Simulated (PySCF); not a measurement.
# C3H10SSi2: runs on many settings, part 2 of 3

PySCF 2.14.0. Atoms count from 0.

### Step 4. Indirect couplings: PBE0/Sadlej pVTZ

The job: settings as JSON, then the geometry in Å.

```
{"job": {"kind": "j", "xc": "PBE0", "basis": "Sadlej pVTZ", "scf": {"level_shift": 0.9, "max_cycle": 62}}, "charge": 0, "multiplicity": 1}
C      2.187310    -0.731822    -0.577725
S      2.558694     0.809455     0.316516
Si     0.628931     1.209440     1.188292
C     -0.591567     1.393661    -0.228424
C     -1.519332     0.524625    -0.628624
Si    -1.961006    -1.127897     0.164578
H      1.347659    -0.573709    -1.247989
H      3.075376    -0.989058    -1.145005
H      1.960555    -1.519000     0.134670
H      0.306154     0.098584     2.079536
H      0.839242     2.472374     1.880438
H     -0.470775     2.313415    -0.798372
H     -2.110495     0.790285    -1.501251
H     -3.064960    -1.702647    -0.607982
H     -0.815479    -2.042738     0.125685
H     -2.377907    -0.916023     1.552341
```

With the program's defaults for keys left out, this is: PBE0/Sadlej pVTZ indirect spin-spin coupling, non-relativistic, gas phase.

What it wrote:

```text
final grid: 122944 points
cycle   1  E = -1096.8412008341  dE =  3.798e-01  |g| = 6.331e-01  |ddm| = 1.370e+01
cycle   2  E = -1096.9698757680  dE = -1.287e-01  |g| = 2.093e-01  |ddm| = 7.247e+00
cycle   3  E = -1096.9860532586  dE = -1.618e-02  |g| = 1.025e-01  |ddm| = 2.398e+00
cycle   4  E = -1096.9909932285  dE = -4.940e-03  |g| = 6.170e-02  |ddm| = 9.012e-01
cycle   5  E = -1096.9930006151  dE = -2.007e-03  |g| = 3.789e-02  |ddm| = 5.282e-01
cycle   6  E = -1096.9938206564  dE = -8.200e-04  |g| = 2.440e-02  |ddm| = 3.507e-01
cycle   7  E = -1096.9941760544  dE = -3.554e-04  |g| = 1.646e-02  |ddm| = 2.105e-01
cycle   8  E = -1096.9943405538  dE = -1.645e-04  |g| = 1.141e-02  |ddm| = 1.263e-01
cycle   9  E = -1096.9944202733  dE = -7.972e-05  |g| = 7.918e-03  |ddm| = 8.026e-02
cycle  10  E = -1096.9944589781  dE = -3.870e-05  |g| = 5.699e-03  |ddm| = 5.045e-02
cycle  11  E = -1096.9944788417  dE = -1.986e-05  |g| = 4.124e-03  |ddm| = 3.236e-02
cycle  12  E = -1096.9944892112  dE = -1.037e-05  |g| = 3.036e-03  |ddm| = 2.179e-02
cycle  13  E = -1096.9944948841  dE = -5.673e-06  |g| = 2.228e-03  |ddm| = 1.505e-02
cycle  14  E = -1096.9944979775  dE = -3.093e-06  |g| = 1.694e-03  |ddm| = 1.002e-02
cycle  15  E = -1096.9944997403  dE = -1.763e-06  |g| = 1.311e-03  |ddm| = 7.010e-03
cycle  16  E = -1096.9945007907  dE = -1.050e-06  |g| = 9.984e-04  |ddm| = 5.236e-03
cycle  17  E = -1096.9945014167  dE = -6.259e-07  |g| = 7.731e-04  |ddm| = 3.792e-03
cycle  18  E = -1096.9945017939  dE = -3.772e-07  |g| = 6.128e-04  |ddm| = 2.880e-03
cycle  19  E = -1096.9945020300  dE = -2.361e-07  |g| = 4.844e-04  |ddm| = 2.159e-03
cycle  20  E = -1096.9945021783  dE = -1.483e-07  |g| = 3.887e-04  |ddm| = 1.671e-03
cycle  21  E = -1096.9945022732  dE = -9.494e-08  |g| = 3.094e-04  |ddm| = 1.310e-03
cycle  22  E = -1096.9945023334  dE = -6.020e-08  |g| = 2.500e-04  |ddm| = 1.021e-03
cycle  23  E = -1096.9945023725  dE = -3.909e-08  |g| = 2.019e-04  |ddm| = 7.964e-04
cycle  24  E = -1096.9945023980  dE = -2.546e-08  |g| = 1.627e-04  |ddm| = 6.218e-04
cycle  25  E = -1096.9945024145  dE = -1.658e-08  |g| = 1.316e-04  |ddm| = 4.974e-04
cycle  26  E = -1096.9945024254  dE = -1.088e-08  |g| = 1.067e-04  |ddm| = 3.904e-04
cycle  27  E = -1096.9945024326  dE = -7.153e-09  |g| = 8.687e-05  |ddm| = 3.079e-04
cycle  28  E = -1096.9945024373  dE = -4.744e-09  |g| = 7.064e-05  |ddm| = 2.449e-04
cycle  29  E = -1096.9945024405  dE = -3.154e-09  |g| = 5.747e-05  |ddm| = 1.952e-04
cycle  30  E = -1096.9945024426  dE = -2.098e-09  |g| = 4.674e-05  |ddm| = 1.567e-04
cycle  31  E = -1096.9945024440  dE = -1.390e-09  |g| = 3.815e-05  |ddm| = 1.261e-04
cycle  32  E = -1096.9945024449  dE = -9.252e-10  |g| = 3.122e-05  |ddm| = 1.018e-04
level shift removed, Fock matrix diagonalised once more
converged SCF energy = -1096.9945024449

Indirect spin-spin couplings (Hz)
  i      j    bonds     total        FC       PSO       DSO        SD
  0 C    1 S    1    -16.059   -18.016     1.923     0.035         -
  0 C    2 Si   2      1.648     1.412     0.191    -0.005     0.050
  0 C    3 C    3      0.746     0.755    -0.042     0.033         -
  0 C    5 Si   5     -0.163    -0.157     0.001    -0.015     0.008
  0 C    6 H    1    127.740   126.582     0.337     0.821         -
  0 C    7 H    1    129.358   128.131     0.492     0.736         -
  0 C    8 H    1    127.029   125.805     0.439     0.786         -
  0 C    9 H    3      1.607     1.554    -0.010     0.062         -
  0 C   10 H    3      5.422     5.746     0.104    -0.428         -
  0 C   14 H    6      0.647     0.486    -0.147     0.307         -
  1 S    2 Si   1     24.327    22.797     3.272    -0.018    -1.724
  1 S    3 C    2      0.158     0.334    -0.179     0.002         -
  1 S    4 C    3      0.080     0.104    -0.015    -0.008         -
  1 S    6 H    2      0.261    -0.121     0.415    -0.034         -
  1 S    7 H    2      5.660     5.184     0.515    -0.039         -
  1 S    8 H    2      0.314     0.057     0.297    -0.040         -
  1 S    9 H    2      1.081     1.217    -0.092    -0.044         -
  1 S   10 H    2      9.019     9.095    -0.046    -0.030         -
  1 S   11 H    3     -0.019     0.047    -0.056    -0.010         -
  2 Si   3 C    1    -62.461   -63.116     1.897    -0.117    -1.125
  2 Si   4 C    2     -3.621    -3.111    -0.356     0.005    -0.159
  2 Si   5 Si   3     11.194    11.237    -0.012     0.010    -0.041
  2 Si   6 H    3     -2.789    -2.801     0.043    -0.092     0.061
  2 Si   7 H    3     -9.890   -10.017    -0.151     0.293    -0.015
  2 Si   8 H    3     -1.505    -1.562     0.053    -0.050     0.053
  2 Si   9 H    1   -198.346  -199.217     1.014    -0.367     0.224
  2 Si  10 H    1   -202.020  -203.163     1.217    -0.325     0.251
  2 Si  11 H    2     -7.569    -7.773     0.149     0.072    -0.017
  2 Si  12 H    3    -21.486   -21.438    -0.290     0.252    -0.009
  2 Si  13 H    4     -1.319    -1.415    -0.108     0.199     0.005
  2 Si  14 H    4      1.286     1.342    -0.018    -0.084     0.047
  2 Si  15 H    4      0.909     0.961    -0.006    -0.087     0.041
  3 C    4 C    1     56.203    66.235   -10.229     0.197         -
  3 C    5 Si   2     -2.272    -1.930    -0.246     0.015    -0.111
  3 C    6 H    4      0.603     0.283    -0.120     0.440         -
  3 C    7 H    4     -0.154    -0.121     0.141    -0.173         -
  3 C    8 H    4      0.266     0.252     0.036    -0.022         -
  3 C    9 H    2     10.075    10.352    -0.123    -0.154         -
  3 C   10 H    2      5.088     5.336    -0.109    -0.138         -
  3 C   11 H    1    131.985   131.483    -0.428     0.930         -
  3 C   12 H    2     -6.791    -4.822    -1.622    -0.347         -
  3 C   13 H    3      6.522     6.768     0.111    -0.357         -
  3 C   14 H    3      1.655     1.765    -0.046    -0.063         -
  3 C   15 H    3      1.633     1.740    -0.055    -0.052         -
  4 C    5 Si   1    -59.676   -59.187     1.012    -0.090    -1.411
  4 C    6 H    5      0.611     0.364    -0.143     0.390         -
  4 C    9 H    3      0.146     0.234    -0.109     0.021         -
  4 C   10 H    3      5.190     5.413     0.104    -0.326         -
  4 C   11 H    2     -6.565    -4.627    -1.585    -0.354         -
  4 C   12 H    1    130.057   129.572    -0.391     0.875         -
  4 C   13 H    2      3.507     3.719    -0.085    -0.127         -
  4 C   14 H    2      0.880     1.031    -0.007    -0.145         -
  4 C   15 H    2      0.777     0.934    -0.007    -0.150         -
  5 Si   6 H    6     -0.324    -0.275     0.067    -0.157     0.040
  5 Si   7 H    6     -0.286    -0.298    -0.094     0.103     0.003
  5 Si   8 H    6     -0.388    -0.324     0.044    -0.108    -0.000
  5 Si  11 H    3    -17.982   -17.979    -0.259     0.277    -0.021
  5 Si  12 H    2     -8.176    -8.303     0.020     0.156    -0.049
  5 Si  13 H    1   -178.213  -179.090     0.746    -0.179     0.310
  5 Si  14 H    1   -181.086  -181.918     0.758    -0.220     0.293
  5 Si  15 H    1   -185.705  -186.629     0.841    -0.203     0.287
  6 H    7 H    2    -12.427   -12.241     2.170    -2.356         -
  6 H    8 H    2     -9.529    -9.439     2.098    -2.188         -
  6 H    9 H    4      0.208     0.226     0.056    -0.074         -
  6 H   10 H    4     -1.307    -0.323     0.476    -1.459         -
  6 H   11 H    5      0.235    -0.027    -0.210     0.473         -
  6 H   12 H    6      0.259     0.051    -0.200     0.408         -
  6 H   13 H    7     -0.193     0.015    -0.091    -0.117         -
  6 H   14 H    7      1.079     0.217    -0.919     1.781         -
  6 H   15 H    7     -0.225     0.107     0.095    -0.427         -
  7 H    8 H    2    -12.597   -12.387     2.231    -2.441         -
  7 H    9 H    4     -0.798    -0.405     0.721    -1.115         -
  7 H   10 H    4      1.350     2.208     0.762    -1.620         -
  7 H   11 H    5     -0.253     0.003     0.523    -0.779         -
  7 H   12 H    6     -0.181    -0.005     0.509    -0.685         -
  7 H   13 H    7     -0.187     0.095     0.369    -0.651         -
  7 H   14 H    7      0.382     0.210     0.287    -0.116         -
  7 H   15 H    7     -0.331     0.004     0.474    -0.809         -
  8 H    9 H    4      1.048     0.361    -0.675     1.362         -
  8 H   10 H    4     -1.319    -0.364     0.494    -1.449         -
  8 H   11 H    5     -0.388    -0.040     0.646    -0.994         -
  8 H   12 H    6     -0.206    -0.015     0.471    -0.662         -
  8 H   13 H    7     -0.208     0.105     0.099    -0.413         -
  8 H   14 H    7      1.062     0.083    -1.152     2.130         -
  9 H   10 H    2      3.106     4.657     0.537    -2.087         -
  9 H   11 H    3      6.561     7.796     0.963    -2.199         -
  9 H   12 H    4     -1.005    -0.505     0.790    -1.290         -
  9 H   14 H    5      1.697     0.913    -0.530     1.314         -
  9 H   15 H    5      1.369     0.395    -0.657     1.630         -
 10 H   11 H    3      0.767     0.706     0.081    -0.020         -
 10 H   13 H    5     -0.513     0.161     0.424    -1.098         -
 10 H   14 H    5     -0.510     0.160     0.362    -1.032         -
 10 H   15 H    5      0.619     0.874     0.143    -0.399         -
 11 H   12 H    3     15.272    15.329    -0.042    -0.015         -
 11 H   13 H    4      0.549     1.046     0.707    -1.204         -
 11 H   14 H    4     -2.571    -2.112     0.736    -1.195         -
 11 H   15 H    4     -2.543    -2.101     0.735    -1.177         -
 12 H   13 H    3      2.590     2.356    -0.047     0.281         -
 12 H   14 H    3      2.258     3.129     0.765    -1.635         -
 12 H   15 H    3      2.481     3.369     0.805    -1.694         -
 13 H   14 H    2     -2.966    -1.564     0.593    -1.996         -
 13 H   15 H    2     -2.628    -1.158     0.645    -2.115         -
 14 H   15 H    2     -3.880    -2.499     0.567    -1.947         -
```

Run time: 2.9 min. Hardware: 1 thread of Intel Xeon Platinum 8488C, shared host; peak memory 1.1 GiB.

Despite a large level shift, the SCF converged in 32 cycles.

This basis has no tight s functions, so the Fermi-contact terms are rough.

Key values: J(Si2,H9) -200.2 Hz, J(Si5,H13) -181.7 Hz, J(C3,H11) 132.0 Hz (means over like pairs).

### Step 5. Spin-spin couplings: KT2/aug-cc-pVDZ in chloroform

Same as in step 4 but for these lines:

```diff
@@ -1,2 +1,2 @@
-{"job": {"kind": "j", "xc": "PBE0", "basis": "Sadlej pVTZ", "scf": {"level_shift": 0.9, "max_cycle": 62}}, "charge": 0, "multiplicity": 1}
+{"job": {"kind": "j", "xc": "KT2", "basis": "aug-cc-pVDZ", "solvent": "chloroform"}, "charge": 0, "multiplicity": 1}
 C      2.187310    -0.731822    -0.577725
```

Level: KT2/aug-cc-pVDZ indirect spin-spin coupling, non-relativistic, IEF-PCM chloroform.

What it wrote:

```text
coarse grid: 14336 points
cycle   1  E = -1107.6972675740  dE =  2.593e-01  |g| = 4.350e-01  |ddm| = 1.526e+01
cycle   2  E = -1107.6316196489  dE =  6.565e-02  |g| = 6.420e-01  |ddm| = 4.201e+00
cycle   3  E = -1107.7554643663  dE = -1.238e-01  |g| = 6.942e-02  |ddm| = 2.317e+00
cycle   4  E = -1107.7570587669  dE = -1.594e-03  |g| = 2.435e-02  |ddm| = 3.128e-01
cycle   5  E = -1107.7572451232  dE = -1.864e-04  |g| = 7.625e-03  |ddm| = 1.016e-01
cycle   6  E = -1107.7572651491  dE = -2.003e-05  |g| = 1.372e-03  |ddm| = 2.554e-02
cycle   7  E = -1107.7572656561  dE = -5.069e-07  |g| = 7.049e-04  |ddm| = 5.377e-03
final grid: 122944 points
cycle   8  E = -1107.8090375338  dE = -6.134e-05  |g| = 1.055e-02  |ddm| = 7.412e-01
cycle   9  E = -1107.8089725631  dE =  6.497e-05  |g| = 1.802e-02  |ddm| = 9.346e-02
cycle  10  E = -1107.8090700674  dE = -9.750e-05  |g| = 1.440e-03  |ddm| = 6.279e-02
cycle  11  E = -1107.8090706470  dE = -5.796e-07  |g| = 5.876e-04  |ddm| = 5.765e-03
cycle  12  E = -1107.8090707457  dE = -9.876e-08  |g| = 1.316e-04  |ddm| = 1.570e-03
cycle  13  E = -1107.8090707511  dE = -5.389e-09  |g| = 2.431e-05  |ddm| = 4.834e-04
cycle  14  E = -1107.8090707513  dE = -1.930e-10  |g| = 7.803e-06  |ddm| = 8.231e-05
converged SCF energy = -1107.8090707513

Indirect spin-spin couplings (Hz)
  i      j    bonds     total        FC       PSO       DSO        SD
  0 C    1 S    1     -7.625    -9.301     1.642     0.035         -
  0 C    2 Si   2      2.611     2.387     0.187    -0.005     0.042
  0 C    3 C    3      0.356     0.374    -0.051     0.033         -
  0 C    6 H    1    153.266   152.008     0.451     0.807         -
  0 C    7 H    1    146.046   144.805     0.518     0.723         -
  0 C    8 H    1    152.819   151.546     0.502     0.771         -
  0 C    9 H    3      1.152     1.104    -0.014     0.061         -
  0 C   10 H    3      5.248     5.595     0.082    -0.429         -
  0 C   14 H    6      0.191     0.015    -0.131     0.308         -
  1 S    2 Si   1     13.909    12.818     2.403    -0.018    -1.295
  1 S    3 C    2     -0.134     0.054    -0.190     0.002         -
  1 S    4 C    3      0.333     0.363    -0.022    -0.008         -
  1 S    6 H    2     -0.113    -0.380     0.301    -0.034         -
  1 S    7 H    2      5.370     4.969     0.441    -0.040         -
  1 S    8 H    2     -0.076    -0.229     0.193    -0.040         -
  1 S    9 H    2      1.158     1.305    -0.103    -0.044         -
  1 S   10 H    2      7.714     7.785    -0.041    -0.031         -
  1 S   11 H    3     -0.101    -0.012    -0.079    -0.010         -
  1 S   12 H    4     -0.244    -0.201     0.016    -0.058         -
  1 S   14 H    5      0.174     0.144     0.024     0.007         -
  2 Si   3 C    1    -57.106   -57.954     1.817    -0.116    -0.853
  2 Si   4 C    2     -0.239     0.227    -0.305     0.005    -0.166
  2 Si   5 Si   3      7.240     7.248     0.014     0.010    -0.031
  2 Si   6 H    3     -2.265    -2.355     0.120    -0.092     0.062
  2 Si   7 H    3     -9.549    -9.714    -0.115     0.294    -0.015
  2 Si   8 H    3     -1.376    -1.447     0.071    -0.049     0.050
  2 Si   9 H    1   -179.025  -179.178     0.642    -0.365    -0.124
  2 Si  10 H    1   -184.428  -184.651     0.703    -0.323    -0.157
  2 Si  11 H    2     -7.417    -7.780     0.279     0.074     0.011
  2 Si  12 H    3    -21.714   -21.747    -0.206     0.252    -0.014
  2 Si  13 H    4     -0.850    -0.992    -0.064     0.199     0.006
  2 Si  14 H    4      1.479     1.497     0.024    -0.084     0.043
  2 Si  15 H    4      1.158     1.187     0.021    -0.087     0.037
  3 C    4 C    1    121.745   129.839    -8.293     0.198         -
  3 C    5 Si   2      1.654     1.901    -0.160     0.015    -0.101
  3 C    6 H    4      0.492     0.190    -0.138     0.440         -
  3 C    7 H    4     -0.231    -0.186     0.129    -0.174         -
  3 C    8 H    4      0.234     0.229     0.028    -0.023         -
  3 C    9 H    2      7.429     7.715    -0.128    -0.157         -
  3 C   10 H    2      1.937     2.203    -0.124    -0.141         -
  3 C   11 H    1    160.048   159.257    -0.130     0.920         -
  3 C   12 H    2     -7.662    -5.917    -1.398    -0.347         -
  3 C   13 H    3      6.208     6.458     0.108    -0.357         -
  3 C   14 H    3      2.795     2.895    -0.036    -0.064         -
  3 C   15 H    3      2.678     2.775    -0.044    -0.053         -
  4 C    5 Si   1    -51.547   -51.203     0.880    -0.090    -1.135
  4 C    6 H    5      0.507     0.273    -0.157     0.390         -
  4 C    9 H    3     -0.339    -0.268    -0.091     0.020         -
  4 C   10 H    3      5.045     5.269     0.103    -0.327         -
  4 C   11 H    2     -7.205    -5.473    -1.377    -0.354         -
  4 C   12 H    1    155.733   155.000    -0.129     0.862         -
  4 C   13 H    2      2.304     2.532    -0.098    -0.130         -
  4 C   14 H    2     -2.444    -2.273    -0.023    -0.148         -
  4 C   15 H    2     -2.410    -2.235    -0.021    -0.153         -
  5 Si   6 H    6     -0.229    -0.220     0.112    -0.157     0.036
  5 Si   7 H    6     -0.226    -0.257    -0.075     0.104     0.003
  5 Si   8 H    6     -0.328    -0.279     0.064    -0.108    -0.005
  5 Si   9 H    4      0.390     0.445     0.060    -0.183     0.068
  5 Si  10 H    4      0.153     0.014    -0.054     0.181     0.013
  5 Si  11 H    3    -17.814   -17.894    -0.169     0.277    -0.028
  5 Si  12 H    2     -7.516    -7.823     0.170     0.157    -0.020
  5 Si  13 H    1   -161.411  -161.665     0.524    -0.177    -0.094
  5 Si  14 H    1   -166.397  -166.613     0.478    -0.218    -0.044
  5 Si  15 H    1   -170.108  -170.342     0.503    -0.201    -0.068
  6 H    7 H    2    -13.574   -13.394     2.207    -2.387         -
  6 H    8 H    2    -10.841   -10.752     2.125    -2.214         -
  6 H    9 H    4      0.167     0.180     0.065    -0.078         -
  6 H   10 H    4     -1.608    -0.563     0.419    -1.464         -
  6 H   11 H    5      0.218    -0.066    -0.185     0.469         -
  6 H   12 H    6      0.293     0.067    -0.181     0.406         -
  6 H   13 H    7     -0.242    -0.018    -0.106    -0.118         -
  6 H   14 H    7      0.982     0.070    -0.872     1.785         -
  6 H   15 H    7     -0.246     0.109     0.073    -0.428         -
  7 H    8 H    2    -13.402   -13.196     2.269    -2.475         -
  7 H    9 H    4     -1.073    -0.661     0.707    -1.119         -
  7 H   10 H    4      1.775     2.690     0.709    -1.625         -
  7 H   11 H    5     -0.276    -0.012     0.518    -0.783         -
  7 H   12 H    6     -0.192    -0.011     0.507    -0.688         -
  7 H   13 H    7     -0.210     0.088     0.355    -0.653         -
  7 H   14 H    7      0.399     0.210     0.305    -0.116         -
  7 H   15 H    7     -0.373    -0.019     0.457    -0.811         -
  8 H    9 H    4      0.915     0.187    -0.635     1.363         -
  8 H   10 H    4     -1.666    -0.650     0.437    -1.453         -
  8 H   11 H    5     -0.391    -0.030     0.638    -0.999         -
  8 H   12 H    6     -0.215    -0.018     0.469    -0.665         -
  8 H   13 H    7     -0.217     0.119     0.078    -0.414         -
  8 H   14 H    7      1.002    -0.036    -1.098     2.136         -
  9 H   10 H    2      4.188     5.841     0.446    -2.098         -
  9 H   11 H    3      7.041     8.355     0.892    -2.207         -
  9 H   12 H    4     -1.165    -0.644     0.773    -1.294         -
  9 H   13 H    5     -0.225     0.518     0.258    -1.001         -
  9 H   14 H    5      1.711     0.878    -0.484     1.316         -
  9 H   15 H    5      1.219     0.183    -0.599     1.635         -
 10 H   11 H    3      0.264     0.200     0.089    -0.025         -
 10 H   13 H    5     -0.627     0.091     0.382    -1.100         -
 10 H   14 H    5     -0.861    -0.147     0.320    -1.034         -
 10 H   15 H    5      0.598     0.870     0.128    -0.400         -
 11 H   12 H    3     13.899    13.942    -0.017    -0.026         -
 11 H   13 H    4      0.636     1.161     0.682    -1.207         -
 11 H   14 H    4     -2.768    -2.290     0.721    -1.199         -
 11 H   15 H    4     -2.682    -2.221     0.720    -1.181         -
 12 H   13 H    3      2.491     2.240    -0.027     0.278         -
 12 H   14 H    3      2.072     2.994     0.721    -1.643         -
 12 H   15 H    3      2.405     3.347     0.760    -1.702         -
 13 H   14 H    2     -2.243    -0.753     0.518    -2.007         -
 13 H   15 H    2     -1.560     0.003     0.564    -2.127         -
 14 H   15 H    2     -3.235    -1.761     0.485    -1.958         -
```

Run time: 38 s. Hardware: 1 thread of Intel Xeon Platinum 8488C, shared host; peak memory 0.88 GiB.

The basis is not made for couplings: without tight functions at the nuclei these values are rough.

In short: J(Si2,H9) -181.7 Hz, J(Si5,H13) -166.0 Hz, J(C3,H11) 160.0 Hz (means over like pairs).

(Part 2 of 3 ends here.)
